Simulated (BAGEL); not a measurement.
# Be2N2H6 ((HBe-mu-NH2)2): HF/3-21G (density fitting with qzvpp-jkfit)

Aim: the energy change on altering one bond length of Be2N2H6 ((HBe-mu-NH2)2) at HF/3-21G (density fitting with qzvpp-jkfit), from 2 runs. 

The results are computed with BAGEL 1.2.2.

1 further run of the same task is left out (set aside as unsound or not needed). Runs told in other sessions of the task aren't counted.

## (1) The structure to begin with

Be2N2H6 has 10 atoms, charge 0, and is taken as a singlet. The shape comes from GFN2-xTB, which is rough for such elements, and wasn't checked as a minimum.

Bond lengths: Be1–N3 1.701 Å, N3–Be4 1.700 Å, Be1–N6 1.700 Å, Be4–N6 1.700 Å, Be1–H2 1.289 Å, Be4–H5 1.288 Å, N3–H7 1.012 Å, N3–H8 1.012 Å, N6–H9 1.011 Å, N6–H10 1.012 Å. Some angles: Be1–N3–Be4 75.7°, N3–Be1–N6 94.5°, N3–Be4–N6 94.5°, Be1–N6–Be4 75.7°, Be1–N3–H7 123.8°, Be1–N3–H8 113.4°, Be4–N3–H7 123.7°, Be4–N3–H8 113.6°, H2–Be1–N3 131.6°, H2–Be1–N6 131.5°.

## (2) The energy at HF/3-21G (density fitting with qzvpp-jkfit)

Input file input.json:

```json
{ "bagel": [

{
  "title": "molecule",
  "basis": "3-21g",
  "df_basis": "qzvpp-jkfit",
  "angstrom": "true",
  "geometry": [
    { "atom": "Be", "xyz": [       0.584630,       0.812780,      -0.389140 ] },
    { "atom": "H", "xyz": [       1.133520,       1.978690,      -0.384310 ] },
    { "atom": "N", "xyz": [       1.034230,      -0.649480,       0.353710 ] },
    { "atom": "Be", "xyz": [      -0.604830,      -0.457300,       0.760260 ] },
    { "atom": "H", "xyz": [      -1.220060,      -0.534600,       1.889720 ] },
    { "atom": "N", "xyz": [      -1.013580,       0.320630,      -0.695030 ] },
    { "atom": "H", "xyz": [       1.776570,      -0.729660,       1.036090 ] },
    { "atom": "H", "xyz": [       1.202220,      -1.398910,      -0.304940 ] },
    { "atom": "H", "xyz": [      -1.787770,       0.965360,      -0.783780 ] },
    { "atom": "H", "xyz": [      -1.104930,      -0.307510,      -1.482590 ] }
  ]
},

{
  "title": "hf"
},

{
  "title": "print",
  "file": "orbitals.molden",
  "orbitals": "true"
}

]}
```

The run is started by

```
BAGEL_NUM_THREADS=1 BAGEL input.json > input.out
```

Output:

```text
* using 1 threads per process

  ===============================================================
  ===============================================================

  *** Geometry ***

  { "atom" : "Be", "xyz" : [      1.104791,      1.535932,     -0.735368 ] },
  { "atom" : "H", "xyz" : [      2.142042,      3.739182,     -0.726241 ] },
  { "atom" : "N", "xyz" : [      1.954411,     -1.227339,      0.668415 ] },
  { "atom" : "Be", "xyz" : [     -1.142963,     -0.864172,      1.436683 ] },
  { "atom" : "H", "xyz" : [     -2.305579,     -1.010248,      3.571053 ] },
  { "atom" : "N", "xyz" : [     -1.915389,      0.605903,     -1.313416 ] },
  { "atom" : "H", "xyz" : [      3.357231,     -1.378858,      1.957926 ] },
  { "atom" : "H", "xyz" : [      2.271867,     -2.643557,     -0.576253 ] },
  { "atom" : "H", "xyz" : [     -3.378396,      1.824266,     -1.481130 ] },
  { "atom" : "H", "xyz" : [     -2.088015,     -0.581110,     -2.801689 ] },

  Number of auxiliary basis functions:      364

  Since a DF basis is specified, we compute 2- and 3-index integrals:
    o Being stored without compression. Storage requirement is 0.007 GB

  Number of basis functions:       48
  Number of electrons      :       28

    * METHOD: MOLECULE                             0.10

  *** RHF ***

  === Nuclear Repulsion ===
    88.6172190661

      * DIIS with orbital gradients will be used.

  === RHF iteration (3-21g) ===
      0       -140.85864992          0.03226381           0.01
      1       -140.98285253          0.01636434           0.01
      2       -141.01780633          0.00195496           0.01
      3       -141.01884263          0.00019555           0.01
      4       -141.01885792          0.00003730           0.01
      5       -141.01885848          0.00000829           0.01
      6       -141.01885850          0.00000195           0.01
      7       -141.01885850          0.00000069           0.01
      8       -141.01885850          0.00000018           0.01
      9       -141.01885850          0.00000007           0.01
     10       -141.01885850          0.00000002           0.01
     11       -141.01885850          0.00000001           0.01
    * SCF iteration converged.

    * Permanent dipole moment:
           (   -0.062747,     1.060189,     1.108199) a.u.

    * METHOD: HF                                   0.21

    * METHOD: PRINT                                0.01

  ===============================================================
```

Run time: 0.44 s. Hardware: 1 thread of Arm Neoverse V1, shared host.

## (3) The distorted shape

Input file input.json:

```json
{ "bagel" : [

{
  "title" : "molecule",
  "basis" : "3-21g",
  "df_basis" : "qzvpp-jkfit",
  "angstrom" : true,
  "geometry" : [
    { "atom" : "Be", "xyz" : [       0.145514,      -0.119956,      -0.393004 ] },
    { "atom" : "H", "xyz" : [       1.133520,       1.978690,      -0.384310 ] },
    { "atom" : "N", "xyz" : [       0.595114,      -1.582216,       0.349846 ] },
    { "atom" : "Be", "xyz" : [      -1.043946,      -1.390036,       0.756396 ] },
    { "atom" : "H", "xyz" : [      -1.659176,      -1.467336,       1.885856 ] },
    { "atom" : "N", "xyz" : [      -1.452696,      -0.612106,      -0.698894 ] },
    { "atom" : "H", "xyz" : [       1.337454,      -1.662396,       1.032226 ] },
    { "atom" : "H", "xyz" : [       0.763104,      -2.331646,      -0.308804 ] },
    { "atom" : "H", "xyz" : [      -2.226886,       0.032624,      -0.787644 ] },
    { "atom" : "H", "xyz" : [      -1.544046,      -1.240246,      -1.486454 ] }
  ]
},

{ "title" : "hf" },

{ "title" : "print", "file" : "orbitals.molden", "orbitals" : true }

]}
```

The run is started by

```
BAGEL_NUM_THREADS=1 BAGEL input.json > input.out
```

Output:

```text
* using 1 threads per process

  ===============================================================
  ===============================================================

  *** Geometry ***

  { "atom" : "Be", "xyz" : [      0.274982,     -0.226684,     -0.742670 ] },
  { "atom" : "H", "xyz" : [      2.142042,      3.739182,     -0.726241 ] },
  { "atom" : "N", "xyz" : [      1.124602,     -2.989955,      0.661113 ] },
  { "atom" : "Be", "xyz" : [     -1.972772,     -2.626787,      1.429381 ] },
  { "atom" : "H", "xyz" : [     -3.135388,     -2.772863,      3.563751 ] },
  { "atom" : "N", "xyz" : [     -2.745198,     -1.156713,     -1.320718 ] },
  { "atom" : "H", "xyz" : [      2.527422,     -3.141473,      1.950624 ] },
  { "atom" : "H", "xyz" : [      1.442058,     -4.406172,     -0.583555 ] },
  { "atom" : "H", "xyz" : [     -4.208205,      0.061650,     -1.488431 ] },
  { "atom" : "H", "xyz" : [     -2.917824,     -2.343725,     -2.808991 ] },

  Number of auxiliary basis functions:      364

  Since a DF basis is specified, we compute 2- and 3-index integrals:
    o Being stored without compression. Storage requirement is 0.007 GB

  Number of basis functions:       48
  Number of electrons      :       28

    * METHOD: MOLECULE                             0.10

  *** RHF ***

  === Nuclear Repulsion ===
    86.8786770809

      * DIIS with orbital gradients will be used.

  === RHF iteration (3-21g) ===
      0       -140.78166014          0.03092218           0.01
      1       -140.90201823          0.01570155           0.01
      2       -140.93419228          0.00205255           0.01
      3       -140.93544096          0.00019526           0.01
      4       -140.93545971          0.00003267           0.01
      5       -140.93546020          0.00000865           0.01
      6       -140.93546023          0.00000207           0.01
      7       -140.93546023          0.00000072           0.01
      8       -140.93546023          0.00000025           0.01
      9       -140.93546023          0.00000009           0.01
     10       -140.93546023          0.00000003           0.01
     11       -140.93546023          0.00000001           0.01
    * SCF iteration converged.

    * Permanent dipole moment:
           (    0.411827,     1.971804,     1.023218) a.u.

    * METHOD: HF                                   0.22

    * METHOD: PRINT                                0.01

  ===============================================================
```

Run time: 0.44 s. Hardware: 1 thread of Arm Neoverse V1, shared host.

## (4) What came out

At HF/3-21G (density fitting with qzvpp-jkfit):

```
                                                          quantity          value
                                         first shape: total energy  -141.01886 Eh
                                        first shape: dipole moment         3.90 D
                                          first shape: HOMO energy      -10.52 eV
                                          first shape: LUMO energy        2.99 eV
                                        first shape: HOMO–LUMO gap       13.51 eV
                                     distorted shape: total energy  -140.93546 Eh
                                    distorted shape: dipole moment         5.74 D
                                      distorted shape: HOMO energy       -7.88 eV
                                      distorted shape: LUMO energy        2.46 eV
                                    distorted shape: HOMO–LUMO gap       10.34 eV
energy change with the Be1–H2 bond stretched from 1.289 to 2.320 Å       2.269 eV
```

What this shows: One bond (distorted shape) is far stretched, which a spin-restricted single reference describes badly; a broken-symmetry solution may lie lower. With the Be1–H2 bond stretched from 1.289 to 2.320 Å the energy rises by 2.27 eV (219 kJ/mol). The first shape isn't relaxed at this level, so the change isn't measured from a minimum. A restricted reference can't describe the breaking bond well at this length.
